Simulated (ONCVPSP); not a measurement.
# S, ONCV: a sweep of the debl of the p channel, part 2 of 2

Aim: generate and test one potential in full, then change the debl of the p channel and see what happens to hardness, ghosts and transferability.

ONCVPSP 4.0.1; first potential BLYP, scalar-relativistic. Step numbers count through all parts.

**7. Changed: debl of the p channel (Ha) = 3.15**

S.dat reads:

```
# ATOM AND REFERENCE CONFIGURATION
# atsym  z   nc   nv     iexc    psfile
  S 16.00    3    2  -106131      upf
#
#   n    l    f
    1    0    2.00
    2    0    2.00
    2    1    6.00
    3    0    2.00
    3    1    4.00
#
# PSEUDOPOTENTIAL AND OPTIMIZATION
# lmax
    1
#
#   l,   rc,      ep,       ncon, nbas, qcut
    0    1.15    0.00    4    7    6.40
    1    1.25    0.00    4    8    5.70
#
# LOCAL POTENTIAL
# lloc, lpopt,  rc(5),   dvloc0
    4    5    1.00    0.00
#
# VANDERBILT-KLEINMAN-BYLANDER PROJECTORs
# l, nproj, debl
    0    2    1.50
    1    2    3.15
#
# MODEL CORE CHARGE
# icmod, fcfact, rcfact
    3    5.00    1.30
#
# LOG DERIVATIVE ANALYSIS
# epsh1, epsh2, depsh
   -2.00    5.00    0.02
#
# OUTPUT GRID
# rlmax, drl
    6.00    0.01
#
# TEST CONFIGURATIONS
# ncnf
    4
# nvcnf
#   n    l    f
    2
    3    0    2.00
    3    1    3.00
#
    2
    3    0    2.00
    3    1    2.00
#
    2
    3    0    2.00
    3    1    1.00
#
    2
    3    0    1.00
    3    1    5.00
#
```

Launch:

```console
$ oncvpsp.x < S.dat > S.out
```

What the program wrote to S.out (without the consistency checks and plot data):

```text
ONCVPSP  (Optimized Norm-Conservinng Vanderbilt PSeudopotential)
scalar-relativistic version 4.0.1

[... all-electron levels as in step 2 ...]

Begin loop to  construct optimized pseudo wave functions
and semi-local pseudopoentials for all angular momenta

   Wellstate for l =  0  n =  4
     eigenvalue =   0.8711
     asymptotic potential =   1.3711
     half-point radius =  3.0451

Calculating optimized projector #   1

 for l=   0

    Fraction of norm inside rc  0.193747
    Optimizing pswf for qcut=   6.39 a_B^-1,  ecut=  20.42 Ha
    Residual kinetic energy error=  1.96D-03 Ha

    Energy error per electron        Cutoff
         Ha          eV             Ha
         0.01000     0.27211        8.61
         0.00100     0.02721       43.32
         0.00010     0.00272       90.32
         0.00001     0.00027      129.71

Calculating optimized projector #   2

 for l=   0

    Fraction of norm inside rc  0.093734
    Optimizing pswf for qcut=   6.39 a_B^-1,  ecut=  20.42 Ha
    Residual kinetic energy error=  6.61D-04 Ha

    Energy error per electron        Cutoff
         Ha          eV             Ha
         0.01000     0.27211       11.27
         0.00100     0.02721       17.90
         0.00010     0.00272      114.61
         0.00001     0.00027      139.25

   Wellstate for l =  1  n =  5
     eigenvalue =   2.8977
     asymptotic potential =   3.3977
     half-point radius =  3.1736

Calculating optimized projector #   1

 for l=   1

    Fraction of norm inside rc  0.164286
    Optimizing pswf for qcut=   5.71 a_B^-1,  ecut=  16.30 Ha
    Residual kinetic energy error=  2.89D-04 Ha

    Energy error per electron        Cutoff
         Ha          eV             Ha
         0.01000     0.27211        4.11
         0.00100     0.02721        6.13
         0.00010     0.00272       82.48
         0.00001     0.00027      132.08

Calculating optimized projector #   2

 for l=   1

    Fraction of norm inside rc  0.093661
    Optimizing pswf for qcut=   5.71 a_B^-1,  ecut=  16.30 Ha
    Residual kinetic energy error=  1.50D-02 Ha

    Energy error per electron        Cutoff
         Ha          eV             Ha
         0.01000     0.27211       27.81
         0.00100     0.02721      153.51
         0.00010     0.00272      178.69
         0.00001     0.00027      233.62

Construct Vanderbilt / Kleinmman-Bylander projectors

B matrix Hermiticity error, ll=   0
   1   2    8.3809E-05

  Orthonormal projector coefficients -1.6860E+01  5.8304E+00

B matrix Hermiticity error, ll=   1
   1   2   -1.5026E-04

  Orthonormal projector coefficients  2.4583E+01  3.0445E+00

Model core correction analysis
  based on d2Exc/dn_idn_j

d2excae - all-electron derivatives

   -3.370247D-02   -2.761153D-02
   -2.761205D-02   -2.552517D-02

d2excps - pseudofunction derivatives with no core correction

   -3.706325D-02   -2.979566D-02
   -2.979716D-02   -2.688689D-02

rms 2nd derivative error    2.381922E-03

rmatch, rhocmatch    0.9246    1.9380

Teter function model core charge with specified parameters

d2excps - pseudofunction derivatives with core correction

   -3.507863D-02   -2.860336D-02
   -2.860423D-02   -2.615927D-02

rms 2nd derivative error    1.032477E-03

Pseudoatom total energy  -10.115507

Diagnostic tests using Vanderbilt-Kleinman-Bylander pseudopotentials
  1 or more projectors used as specified by nproj input data

   l    rcore       rmatch      e in        delta e   norm test  slope test

   0   1.1537192   1.1887486  -0.6288882   0.0000008   1.0000522   1.0000368
   0   1.1537192   1.1887486   0.8711118   0.0000306   1.0001716   1.0001716

   1   1.2545034   1.2925929  -0.2522947   0.0000058   1.0000371   1.0000251
   1   1.2545034   1.2925929   2.8977053   0.0000225   1.0002525   1.0002525

 Testing for bound ghosts
   n   l    E NL Schr. Eq   E Basis Diag.   E Cutoff

       0                       -7.123877    139.42  WARNING - GHOST(-)
   1   0       -0.628887       -0.590010    139.42

   2   1       -0.252289       -0.192705    190.67

 Testing for highly-localized positive-energy ghosts
       l    <radius>/rc     E Basis Diag.   E Cutoff

Test configuration 0

   n   l     f        eae           eps        diff
   1   0  2.0000  -88.47026915
   2   0  2.0000   -7.77493187
   2   1  6.0000   -5.75396500
   3   0  2.0000   -0.62888819   -0.62888740    7.88D-07
   3   1  4.0000   -0.25229468   -0.25228887    5.81D-06

    Total energies and differences
      AE_ref= -3.99231167D+02  AE_tst= -3.99231167D+02  dif=  0.00D+00
      PS_ref= -1.01155071D+01  PS_tst= -1.01155071D+01  dif=  7.11D-15
      PSP excitation error= -7.11D-15

Test configuration 1

   n   l     f        eae           eps        diff
   1   0  2.0000  -88.91048422
   2   0  2.0000   -8.20592665
   2   1  6.0000   -6.18595449
   3   0  2.0000   -1.00944167   -1.00922331    2.18D-04
   3   1  3.0000   -0.61164012   -0.61144958    1.91D-04

    Total energies and differences
      AE_ref= -3.99231167D+02  AE_tst= -3.98804184D+02  dif=  4.27D-01
      PS_ref= -1.01155071D+01  PS_tst= -9.68856405D+00  dif=  4.27D-01
      PSP excitation error=  3.95D-05

Test configuration 2

   n   l     f        eae           eps        diff
   1   0  2.0000  -89.44307074
   2   0  2.0000   -8.71988975
   2   1  6.0000   -6.70183449
   3   0  2.0000   -1.44212683   -1.44116363    9.63D-04
   3   1  2.0000   -1.02321292   -1.02231814    8.95D-04

    Total energies and differences
      AE_ref= -3.99231167D+02  AE_tst= -3.97990667D+02  dif=  1.24D+00
      PS_ref= -1.01155071D+01  PS_tst= -8.87547327D+00  dif=  1.24D+00
      PSP excitation error=  4.67D-04

Test configuration 3

   n   l     f        eae           eps        diff
   1   0  2.0000  -90.05903825
   2   0  2.0000   -9.30621224
   2   1  6.0000   -7.29114319
   3   0  2.0000   -1.91582486   -1.91308078    2.74D-03
   3   1  1.0000   -1.47690904   -1.47428705    2.62D-03

    Total energies and differences
      AE_ref= -3.99231167D+02  AE_tst= -3.96743874D+02  dif=  2.49D+00
      PS_ref= -1.01155071D+01  PS_tst= -7.63025094D+00  dif=  2.49D+00
      PSP excitation error=  2.04D-03

Test configuration 4

   n   l     f        eae           eps        diff
   1   0  2.0000  -88.52274449
   2   0  2.0000   -7.82658019
   2   1  6.0000   -5.80502587
   3   0  1.0000   -0.65371389   -0.65365543    5.85D-05
   3   1  5.0000   -0.27216671   -0.27212966    3.71D-05

    Total energies and differences
      AE_ref= -3.99231167D+02  AE_tst= -3.98852059D+02  dif=  3.79D-01
      PS_ref= -1.01155071D+01  PS_tst= -9.73639750D+00  dif=  3.79D-01
      PSP excitation error= -1.48D-06
```

Run time: 2.4 s. Hardware: 1 thread, shared host.

Energies count from the reference configuration 3s2 3p4; the error is all-electron less pseudo.

```csv
valence configuration,charge,ΔE all-electron (eV),error AE − PS (meV)
3s2 3p3,+1,11.619,+1.1
3s2 3p2,+2,33.756,+13
3s2 3p1,+3,67.683,+56
3s1 3p5,0,10.316,0.0
```

Compared with the first run, the loose cutoff stays at 43 Ha, the largest test error goes from +54 to +56 meV and a bound ghost remains (s).

**8. All runs side by side**

What follows sums up all 2 parts.

Cutoffs, loose and tight: the cutoffs (Ha) at which the residual kinetic energy of the hardest occupied pseudo-wave falls to 1 and 0.1 mHa per electron; empty and scattering waves don't count. The number of plane waves in a given cell goes as the cutoff to the power 3/2; it is given for the loose cutoff, relative to the first potential. Test errors are all-electron less pseudo. The phase difference is the largest within 0.5 Ha of zero, over the channels with partial waves.

```csv
debl of the p channel (Ha),outcome,"cutoff, loose","cutoff, tight","plane waves, relative",bound ghosts,largest test error (meV),phase difference near zero (rad)
0.4 (first),generated,43 Ha,90 Ha,1.00,s,+54,0.000
1.9,generated,43 Ha,90 Ha,1.00,s,+55,0.000
3.15,generated,43 Ha,90 Ha,1.00,s,+56,0.001
```

The loose cutoff is 43 Ha at 0.4, 43 Ha at 1.9 and 43 Ha at 3.15. The largest test error is 54 meV at 0.4, 55 meV at 1.9 and 56 meV at 3.15. Every potential shown has a bound ghost; this setting does not remove it.

The first potential by itself. A bound ghost (s) makes it unfit for use: electrons can fall into a state that the atom doesn't have. The worst unpolarised test, 3s2 3p1, is off by 54 meV on 67.7 eV; by total energies transferability rates as fair. That test lies far up in energy; among those under 40 eV, nearer to bonding, the largest error is 12 meV. The potential is hard: the looser tolerance needs 43 Ha. At the looser tolerance the 3s wave is the slowest; 3p needs 6 Ha.
